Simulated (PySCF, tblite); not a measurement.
# C₅H₇BN₂: geometry, infrared bands and NMR shifts

What infrared bands and NMR shifts should C₅H₇BN₂ (`N#C[C@H]1[BH2-][N+]#CCC1`) show?

Computed with tblite 0.8.0 and PySCF 2.14.0, with density-fitted response routines of our own, on a single molecule in the gas phase. Atoms count from 0, in the outputs and in this text.

## 1. Starting geometry

15 atoms, charge 0, multiplicity 1; geometry from: force field or distance geometry start.

Bonds of the start (Å): N0–C1 1.15, C1–C2 1.47, C2–B3 1.66, B3–N4 1.46, N4–C5 1.15, C5–C6 1.43, C6–C7 1.58, C7–C2 1.61, C2–H8 1.11, B3–H9 1.20, B3–H10 1.20, C6–H11 1.11, C6–H12 1.10, C7–H13 1.12, C7–H14 1.12.

## 2. Relaxing the molecule with GFN2-xTB

Job settings and geometry (Å):

```
{"job": {"kind": "relax", "xc": "GFN2-xTB", "basis": "xTB"}, "charge": 0, "multiplicity": 1}
N     -4.236200    -1.640000     0.207100
C     -3.468800    -0.785000     0.092900
C     -2.464300     0.282900    -0.028300
B     -1.114400    -0.068600     0.876800
N     -0.016600     0.587800     0.174200
C     -0.064300     1.114200    -0.845700
C     -0.921800     1.463200    -1.930600
C     -2.187700     0.593200    -1.582100
H     -2.912800     1.201100     0.410300
H     -1.216700     0.371300     1.989700
H     -0.916300    -1.253200     0.923100
H     -1.166300     2.540100    -1.886200
H     -0.482400     1.177000    -2.893300
H     -2.067600    -0.387500    -2.112300
H     -3.092300     1.084400    -2.027800
```

Command:

```
$ OMP_NUM_THREADS=1 python probes_run.py task.json out
```

The driver reads the jobs from task.json and runs them one after another.

Standard output:

```text
step      E/eV     max force
  0    -578.26092    2.519
  1    -578.39006    2.858
  2    -578.44790    1.804
  3    -578.49847    1.124
  4    -578.49498    1.627
  5    -578.52208    0.443
  6    -578.53373    0.463
  7    -578.54338    0.351
  8    -578.54757    0.165
  9    -578.55058    0.137
 10    -578.55321    0.197
 11    -578.55603    0.242
 12    -578.55899    0.203
 13    -578.56155    0.124
 14    -578.56314    0.111
 15    -578.56410    0.089
 16    -578.56491    0.084
 17    -578.56578    0.086
 18    -578.56671    0.103
 19    -578.56747    0.074
 20    -578.56796    0.051
 21    -578.56829    0.051
 22    -578.56866    0.069
 23    -578.56917    0.079
 24    -578.56989    0.079
 25    -578.57080    0.095
 26    -578.57184    0.093
 27    -578.57293    0.090
 28    -578.57400    0.104
 29    -578.57486    0.070
 30    -578.57544    0.066
 31    -578.57590    0.069
 32    -578.57639    0.076
 33    -578.57704    0.089
 34    -578.57781    0.075
 35    -578.57852    0.078
 36    -578.57912    0.070
 37    -578.57973    0.074
 38    -578.58053    0.083
 39    -578.58142    0.090
 40    -578.58204    0.052
 41    -578.58230    0.042
 42    -578.58244    0.034
 43    -578.58257    0.036
 44    -578.58269    0.029
 45    -578.58277    0.019
 46    -578.58282    0.021
 47    -578.58288    0.022
 48    -578.58295    0.026
 49    -578.58300    0.016
 50    -578.58302    0.008
```

Step by step: (not every step is listed) (the energy doesn't fall at every step)

```
step  energy from step 0 (eV)  largest force (eV/Å)
   0                   0.0000                2.5193
   1                  -0.1291                2.8581
   2                  -0.1870                1.8042
   3                  -0.2375                1.1236
   4                  -0.2341                1.6274
   5                  -0.2612                0.4429
   6                  -0.2728                0.4632
   7                  -0.2825                0.3507
   8                  -0.2866                0.1647
  11                  -0.2951                0.2421
  14                  -0.3022                0.1109
  17                  -0.3049                0.0856
  20                  -0.3070                0.0508
  23                  -0.3082                0.0786
  26                  -0.3109                0.0929
  29                  -0.3139                0.0696
  32                  -0.3155                0.0765
  35                  -0.3176                0.0775
  38                  -0.3196                0.0828
  41                  -0.3214                0.0423
  44                  -0.3218                0.0287
  45                  -0.3218                0.0188
  46                  -0.3219                0.0207
  47                  -0.3220                0.0223
  48                  -0.3220                0.0258
  49                  -0.3221                0.0161
  50                  -0.3221                0.0084
```

Distances of close pairs at the start and the end, largest changes first:

```
  bond  before (Å)  after (Å)  change (Å)
 B3–N4       1.459      1.544      +0.085
 C2–C7       1.608      1.537      -0.071
 C2–B3       1.663      1.707      +0.044
 C1–C2       1.471      1.430      -0.041
C7–H14       1.122      1.092      -0.030
C7–H13       1.121      1.092      -0.029
 B3–H9       1.201      1.180      -0.021
B3–H10       1.202      1.184      -0.018
```

The next job starts from the end point, and lists it.

## 3. Infrared spectrum with GFN2-xTB

Job settings and geometry (Å):

```
{"job": {"kind": "ir", "xc": "GFN2-xTB", "basis": "xTB"}, "charge": 0, "multiplicity": 1}
N     -4.296210    -1.423031     0.249741
C     -3.478119    -0.633235     0.111230
C     -2.447949     0.342010    -0.070111
B     -1.144697    -0.168613     0.907421
N     -0.043022     0.648184     0.197573
C     -0.093450     1.181273    -0.833420
C     -0.975315     1.485412    -1.912009
C     -2.143238     0.489937    -1.569296
H     -2.815838     1.297778     0.318849
H     -1.257986     0.185618     2.027665
H     -0.850818    -1.307383     0.770789
H     -1.297482     2.527497    -1.858267
H     -0.570547     1.285475    -2.902992
H     -1.888611    -0.491824    -1.974339
H     -3.025297     0.861838    -2.095084
```

Standard output:

```text
mode    cm-1     km/mol
  1      92.5      1.83
  2     140.9      0.72
  3     180.4      2.59
  4     245.7     40.95
  5     268.4      8.41
  6     348.3      1.31
  7     409.6      3.53
  8     475.3     13.35
  9     488.7     21.80
 10     533.5      3.71
 11     638.7     27.67
 12     731.5     14.23
 13     775.1     21.17
 14     828.8      8.63
 15     857.8      0.35
 16     914.9      0.49
 17     960.6     10.38
 18     981.1     53.12
 19    1022.5     22.67
 20    1060.9     29.93
 21    1072.0      4.32
 22    1095.2     11.72
 23    1123.1     14.58
 24    1172.3     20.71
 25    1189.7     29.53
 26    1237.1      8.35
 27    1270.4      0.47
 28    1318.4     10.23
 29    1417.4     12.16
 30    1456.4      2.10
 31    2237.0    159.22
 32    2388.6    288.09
 33    2523.3    128.64
 34    2559.4    144.15
 35    2927.0     35.35
 36    2966.4      4.67
 37    2973.8     17.76
 38    2989.3     24.22
 39    3005.0      8.29
```

Which atoms move in the most intense modes:

```
cm⁻¹  km/mol                                 atoms
 246    41.0                      N4 57 %, B3 14 %
 981    53.1            H10 41 %, H9 32 %, B3 14 %
1061    29.9  H12 24 %, C6 21 %, H14 14 %, N4 13 %
2237   159.2                      C5 59 %, N4 40 %
2389   288.1                      C1 60 %, N0 39 %
2523   128.6                              H10 92 %
2559   144.2                               H9 91 %
2927    35.4                               H8 92 %
```

## 4. NMR shieldings: PBE0/pcSseg-1

The job, as its differences from that of step 3:

```diff
@@ -1,2 +1,2 @@
-{"job": {"kind": "ir", "xc": "GFN2-xTB", "basis": "xTB"}, "charge": 0, "multiplicity": 1}
+{"job": {"kind": "nmr", "xc": "PBE0", "basis": "pcSseg-1"}, "charge": 0, "multiplicity": 1}
 N     -4.296210    -1.423031     0.249741
```

With the program's defaults for keys left out, this is: GIAO PBE0/pcSseg-1 NMR shielding, non-relativistic, gas phase.

Standard output:

```text
coarse grid: 12984 points
cycle   1  E = -328.4460490311  dE =  1.273e+00  |g| = 5.805e-01  |ddm| = 3.589e+00
cycle   2  E = -328.1173803321  dE =  3.287e-01  |g| = 1.343e+00  |ddm| = 1.773e+00
cycle   3  E = -328.5406384438  dE = -4.233e-01  |g| = 1.331e-01  |ddm| = 1.119e+00
cycle   4  E = -328.5430860202  dE = -2.448e-03  |g| = 9.249e-02  |ddm| = 1.574e-01
cycle   5  E = -328.5445465543  dE = -1.461e-03  |g| = 3.894e-02  |ddm| = 7.374e-02
cycle   6  E = -328.5448853890  dE = -3.388e-04  |g| = 6.930e-03  |ddm| = 3.378e-02
cycle   7  E = -328.5448972944  dE = -1.191e-05  |g| = 1.801e-03  |ddm| = 7.932e-03
cycle   8  E = -328.5448981147  dE = -8.203e-07  |g| = 3.051e-04  |ddm| = 1.894e-03
final grid: 126840 points
cycle   9  E = -328.5896604767  dE = -4.269e-05  |g| = 6.660e-03  |ddm| = 3.190e-02
cycle  10  E = -328.5896569442  dE =  3.533e-06  |g| = 7.909e-03  |ddm| = 1.307e-02
cycle  11  E = -328.5896708773  dE = -1.393e-05  |g| = 2.581e-03  |ddm| = 7.141e-03
cycle  12  E = -328.5896722778  dE = -1.401e-06  |g| = 5.423e-04  |ddm| = 1.809e-03
cycle  13  E = -328.5896723411  dE = -6.336e-08  |g| = 1.007e-04  |ddm| = 4.586e-04
cycle  14  E = -328.5896723435  dE = -2.378e-09  |g| = 3.033e-05  |ddm| = 1.072e-04
cycle  15  E = -328.5896723437  dE = -1.764e-10  |g| = 1.595e-05  |ddm| = 3.540e-05
converged SCF energy = -328.5896723437

GIAO shielding tensors (ppm)
atom      isotropic    diamagn.    paramagn.     s11        s22        s33       span
  0 N      -32.158     339.634    -371.792   -207.731   -174.656    285.913    493.645
  1 C       63.158     256.181    -193.023    -54.914    -50.732    295.118    350.032
  2 C      158.778     251.402     -92.624    132.879    165.406    178.051     45.172
  3 B      101.973     188.073     -86.100     56.076    117.127    132.715     76.639
  4 N      -33.691     333.547    -367.238   -202.248   -180.528    281.704    483.952
  5 C       31.952     268.165    -236.213   -100.698    -71.810    268.364    369.062
  6 C      151.495     253.759    -102.263    104.154    171.051    179.281     75.127
  7 C      144.135     248.867    -104.733    110.671    159.811    161.921     51.250
  8 H       29.573      28.758       0.816     25.904     27.741     35.075      9.170
  9 H       28.284      29.915      -1.631     24.315     28.434     32.103      7.787
 10 H       27.703      30.960      -3.257     23.425     28.884     30.801      7.376
 11 H       28.257      28.379      -0.123     24.021     25.749     35.000     10.979
 12 H       28.579      29.055      -0.476     23.932     25.469     36.337     12.405
 13 H       29.312      31.073      -1.761     24.566     28.572     34.798     10.232
 14 H       28.962      27.473       1.489     24.169     28.268     34.450     10.282
```

Wall time 90 s (1 thread of Intel Xeon at 2.50GHz, shared host); peak memory 0.76 GiB.

The references, computed at this level on geometries of the same kind, shield at (ppm): 1H TMS 31.72, 13C TMS 186.9, 15N NH3 267.7, 11B BF3·OEt2 100.1. Their shielding less the atom's gives the shift. The references are single molecules in the gas phase, so shifts against H2O, NH3, PH3, H3PO4 or CFCl3 are not on the usual liquid scales and can be off by tens of ppm.

```
atoms                                               environment  σ (ppm)  δ (ppm)  δ scaled to CDCl3
   C5                                     nitrilium-type carbon     32.0    155.0              149.3
   C1                                            nitrile carbon     63.2    123.8              118.9
   C7                                         sp3 CH2 in a ring    144.1     42.8               39.8
   C6                                    sp3 CH2 α to a nitrile    151.5     35.4               32.7
   C2                        sp3 CH bonded to B, α to a nitrile    158.8     28.1               25.6
  H10  hydrogen on a boron bonded to C, N, in a 6-membered ring    27.70     4.01                  –
  H11                     hydrogen on an sp3 CH2 α to a nitrile    28.26     3.46               3.37
   H9  hydrogen on a boron bonded to C, N, in a 6-membered ring    28.28     3.43                  –
  H12                     hydrogen on an sp3 CH2 α to a nitrile    28.58     3.14               3.06
  H14                          hydrogen on an sp3 CH2 in a ring    28.96     2.75               2.70
  H13                          hydrogen on an sp3 CH2 in a ring    29.31     2.40               2.37
   H8         hydrogen on an sp3 CH bonded to B, α to a nitrile    29.57     2.14               2.13
   N4                          donor nitrogen of a Lewis adduct    -33.7    301.4                  –
   N0                                          nitrile nitrogen    -32.2    299.9                  –
   B3           boron bonded to C, N, 2 H, in a 6-membered ring    102.0     -1.9                  –
```

The scaled column applies a straight-line fit of computed shieldings to shifts measured in CDCl3 (root-mean-square error 0.16 ppm for H, 1.9 ppm for C).

The run also stored atomic charges by several schemes (e):

```
atoms  Mulliken    IAO  Hirshfeld  ESP fit
   N0     -0.26  -0.27      -0.25    -0.46
   C1      0.12   0.16       0.08     0.22
   C2     -0.48  -0.27      -0.07     0.05
   B3      0.20  -0.19      -0.01     0.18
   N4     -0.29  -0.04      -0.04    -0.22
   C5      0.26   0.24       0.17     0.27
   C6     -0.15  -0.29      -0.02    -0.19
   C7     -0.22  -0.23      -0.04    -0.03
```

Mayer bond orders: N0–C1 3.06, C1–C2 1.05, C2–B3 0.72, B3–N4 0.61, N4–C5 2.56, C5–C6 1.07, C6–C7 0.98, C7–C2 1.02.

Ring of atoms C2, B3, N4, C5, C6, C7: NICS(0) -9.2, NICS(1) -4.0, NICS(1)zz -3.5 ppm (means of both faces).

The fields below are evaluated on a grid from the run's orbitals.

Frontier orbitals at PBE0/pcSseg-1, with the share of their density that lies nearest to each atom:

```
orbital  energy (eV)                    lies on
   HOMO        -7.99  N0 27 %; C2 22 %; B3 13 %
   LUMO        -2.86   C5 46 %; N4 26 %; C6 8 %
```

ELF in a plane through or near 8 of the atoms.

Values, 10 rows by 14 columns:
```
0.00 0.00 0.00 0.00 0.00 0.00 0.00 0.00 0.00 0.00 0.00 0.00 0.00 0.00
0.00 0.00 0.00 0.00 0.00 0.01 0.00 0.00 0.01 0.15 0.37 0.29 0.01 0.00
0.00 0.00 0.00 0.00 0.04 0.96 0.94 0.04 0.21 0.53 0.84 0.89 0.44 0.00
0.00 0.00 0.00 0.01 0.03 0.95 0.98 0.22 0.60 0.38 0.68 0.81 0.42 0.00
0.00 0.00 0.07 0.38 0.42 0.79 0.23 0.90 0.81 0.46 0.71 0.35 0.08 0.00
0.00 0.00 0.13 0.56 0.20 0.62 0.10 0.53 0.94 0.28 0.02 0.00 0.00 0.00
0.00 0.00 0.01 0.08 0.74 0.20 0.80 0.57 0.52 0.41 0.52 0.03 0.00 0.00
0.00 0.00 0.00 0.09 0.55 0.70 0.70 0.88 0.26 0.88 0.86 0.08 0.00 0.00
0.00 0.00 0.00 0.00 0.07 0.32 0.64 0.64 0.03 0.13 0.18 0.00 0.00 0.00
0.00 0.00 0.00 0.00 0.00 0.00 0.01 0.00 0.00 0.00 0.00 0.00 0.00 0.00
```
The map spans 10.5 Å across and 9.0 Å up, centred on the molecule. Atoms in the plane (x, y in Å): N0 (2.6, 1.9), C1 (1.8, 1.2), B3 (1.2, -1.2), N4 (-0.2, -1.9), C5 (-1.3, -1.4), C6 (-1.9, -0.1), C7 (-0.6, 0.8), H14 (-0.9, 1.8).

On the surface of density 0.002 e/bohr³ the electrostatic potential runs from -2.14 V near N0 to 2.03 V near H12.

## 5. Outcome

| quantity | value |
| --- | --- |
| strongest single infrared mode (GFN2-xTB) | 2389 cm⁻¹, 288 km/mol |
| zero-point energy (GFN2-xTB) | 69.9 kcal/mol |
| 13C shifts against TMS (PBE0/pcSseg-1) | 155.0, 123.8, 42.8, 35.4, 28.1 ppm |
| 1H shifts against TMS (PBE0/pcSseg-1) | 4.01, 3.46, 3.43, 3.14, 2.75, 2.40, 2.14 ppm |
| 15N shifts against NH3 (PBE0/pcSseg-1) | 301.4, 299.9 ppm |
| 11B shifts against BF3·OEt2 (PBE0/pcSseg-1) | -1.9 ppm |
| surface potential, least and greatest | -2.14 V and 2.03 V |

What this shows: Over 50 steps the energy fell by 0.322 eV; of the close pairs, B3–N4 changed most, 1.459 to 1.544 Å. No mode is imaginary among the 39: a minimum at this level. The strongest single mode, at 2389 cm⁻¹, moves mainly C1 and N0. GFN2-xTB is a fitted tight-binding method: band positions and strengths are rough. Its intensities can rank the bands wrongly. At PBE0/pcSseg-1, counted by nearest atom on the grid, the HOMO lies on N0 27 %; C2 22 %, the LUMO on C5 46 %; N4 26 %.
